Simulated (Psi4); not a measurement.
# SnH2 (SMILES [H][Sn][H]): HF/def2-SVP (core potential, sweep point 4)

Aim: the vertical electron affinity of SnH2 at HF/def2-SVP (core potential, sweep point 4), from 2 runs. 

The calculation is run with Psi4 1.11.

4 further runs of the same task are left out: 4 set aside as unsound or not needed.

## Step 1: Starting point

SnH2 has 3 atoms, charge 0, and is taken as a singlet. As SMILES, `[H][Sn][H]`. Geometry: a GFN2-xTB relaxation, a rough one for these elements and not checked as a minimum.

Bond lengths: Sn1–H2 1.800 Å, Sn1–H3 1.800 Å. Angles: H2–Sn1–H3 87.0°.

## Step 2: A single-point energy at HF/def2-SVP (core potential, sweep point 4)

calc.dat reads:

```
memory 1600 MB

molecule {
  0 1
  Sn     0.005160    -0.008860    -0.870070
  H      1.236480    -0.017770     0.442810
  H     -1.241640     0.026630     0.427260
  symmetry c1
}

set basis def2-SVP
set puream true
set scf_type pk
set d_convergence 1e-05
set e_convergence 1e-05

result = energy('hf')
print_variables()
```

On the command line:

```bash
$ psi4 -i calc.dat -o calc.out -n 1
```

calc.out:

```text
[...]
    !!!  WARNING: ECP capability is in beta. Please check occupations closely.  !!!
[...]
  Running in c1 symmetry.
[...]
  Nuclear repulsion =   13.150224996113385
[...]
  Multiplicity = 1
[...]
  Nalpha       = 12
  Nbeta        = 12
[...]
    Number of basis functions: 36
[...]
   @RHF iter   1:  -214.44938935319428   -1.78823e+00   4.64197e-03 DIIS/ADIIS
[...]
   @RHF iter   6:  -214.46663048707887   -2.63257e-07   1.57400e-06 DIIS
[...]
    Orbital Energies [Eh]
    ---------------------
    Doubly Occupied:
       1A     -5.862833     2A     -4.057381     3A     -4.047456
       4A     -4.043582     5A     -1.323510     6A     -1.319330
       7A     -1.315061     8A     -1.308983     9A     -1.303395
      10A     -0.610874    11A     -0.399585    12A     -0.322499
[...]
  @RHF Final Energy:  -214.46663048707887
   => Energetics <=
    Nuclear Repulsion Energy =             13.1502249961133852
    One-Electron Energy =                -403.4046703503341291
    Two-Electron Energy =                 175.7878148671418899
    Total Energy =                       -214.4666304870788736
[...]
 Multipole Moments:
 ------------------------------------------------------------------------------------
     Multipole            Electronic (a.u.)      Nuclear  (a.u.)        Total (a.u.)
 ------------------------------------------------------------------------------------
 L = 1.  Multiply by 2.5417464519 to convert [e a0] to [Debye]
 Dipole X            :         -0.0257793            0.0241694           -0.0016099
 Dipole Y            :         -4.2639912            3.9541868           -0.3098045
 Dipole Z            :          0.0000115            0.0000000            0.0000115
 Magnitude           :                                                    0.3098086
[...]
```

Run time: 1.4 s. Hardware: 1 thread of Intel Xeon Gold 6455B (Sapphire Rapids), shared host; peak memory 0.19 GiB.

## Step 3: The doublet anion at the same level

calc.dat reads:

```
memory 1.6 GB

molecule {
  -1 2
  Sn     0.005160    -0.008860    -0.870070
  H      1.236480    -0.017770     0.442810
  H     -1.241640     0.026630     0.427260
  symmetry c1
}

set {
  reference     uhf
  puream        true
  scf_type      pk
  d_convergence 1e-05
  e_convergence 1e-05
  maxiter       150
}

energy_value, wavefunction = energy("hf/def2-SVP", return_wfn=True)
print_variables()
```

On the command line:

```bash
$ psi4 calc.dat calc.out -n 1
```

calc.out:

```text
[...]
    !!!  WARNING: ECP capability is in beta. Please check occupations closely.  !!!
[...]
  Running in c1 symmetry.
[...]
  Nuclear repulsion =   13.150224996113385
[...]
  Multiplicity = 2
[...]
  Nalpha       = 13
  Nbeta        = 12
[...]
    Number of basis functions: 36
[...]
   @UHF iter   1:  -214.42997030026385   -1.76881e+00   7.21040e-03 DIIS/ADIIS
[...]
   @UHF iter   8:  -214.48683407361395   -1.05444e-06   4.55089e-06 DIIS
[...]
   @S^2 Observed:                7.642027022E-01
[...]
    Orbital Energies [Eh]
    ---------------------
    Alpha Occupied:
       1A     -5.605619     2A     -3.796603     3A     -3.792617
       4A     -3.788752     5A     -1.060259     6A     -1.058712
       7A     -1.057907     8A     -1.054607     9A     -1.052067
      10A     -0.399536    11A     -0.178614    12A     -0.106551
      13A     -0.037161
    Alpha Virtual:
      14A      0.306251    15A      0.360583    16A      0.474085
      17A      0.568703    18A      0.572610    19A      0.580405
      20A      0.705559    21A      0.708603    22A      0.721352
      23A      0.804004    24A      0.825006    25A      1.031849
[...]
  @UHF Final Energy:  -214.48683407361395
   => Energetics <=
    Nuclear Repulsion Energy =             13.1502249961133852
    One-Electron Energy =                -409.4127521129609022
    Two-Electron Energy =                 181.7756930432335878
    Total Energy =                       -214.4868340736139487
  UHF NO Occupations:
  HONO-2 :   11  A 1.9989723
  HONO-1 :   12  A 1.9942740
[...]
 Multipole Moments:
 ------------------------------------------------------------------------------------
     Multipole            Electronic (a.u.)      Nuclear  (a.u.)        Total (a.u.)
 ------------------------------------------------------------------------------------
 L = 1.  Multiply by 2.5417464519 to convert [e a0] to [Debye]
 Dipole X            :         -0.0267661            0.0241694           -0.0025967
 Dipole Y            :         -4.4370670            3.9541868           -0.4828802
 Dipole Z            :         -0.0000004            0.0000000           -0.0000004
 Magnitude           :                                                    0.4828872
[...]
```

Wall time 1.4 s (1 thread of Intel Xeon Gold 6455B (Sapphire Rapids), shared host); peak memory 0.19 GiB.

## Step 4: Results

At HF/def2-SVP (core potential, sweep point 4):

| quantity | value |
| --- | --- |
| singlet SnH2: total energy | -214.46663 Eh |
| singlet SnH2: dipole moment | 0.79 D |
| singlet SnH2: HOMO energy | -8.78 eV |
| singlet SnH2: LUMO energy | -0.12 eV |
| singlet SnH2: HOMO–LUMO gap | 8.66 eV |
| doublet anion: total energy | -214.48683 Eh |
| doublet anion: HOMO energy (highest over α and β) | -1.01 eV |
| doublet anion: LUMO energy (lowest over α and β) | 6.84 eV |
| doublet anion: ⟨S²⟩ | 0.764 |
| vertical electron affinity (to the doublet anion) | 0.550 eV |

In words: At fixed nuclei the extra electron is bound by 0.55 eV (12.7 kcal/mol). The basis has no diffuse functions, so the error can be as large as this value.
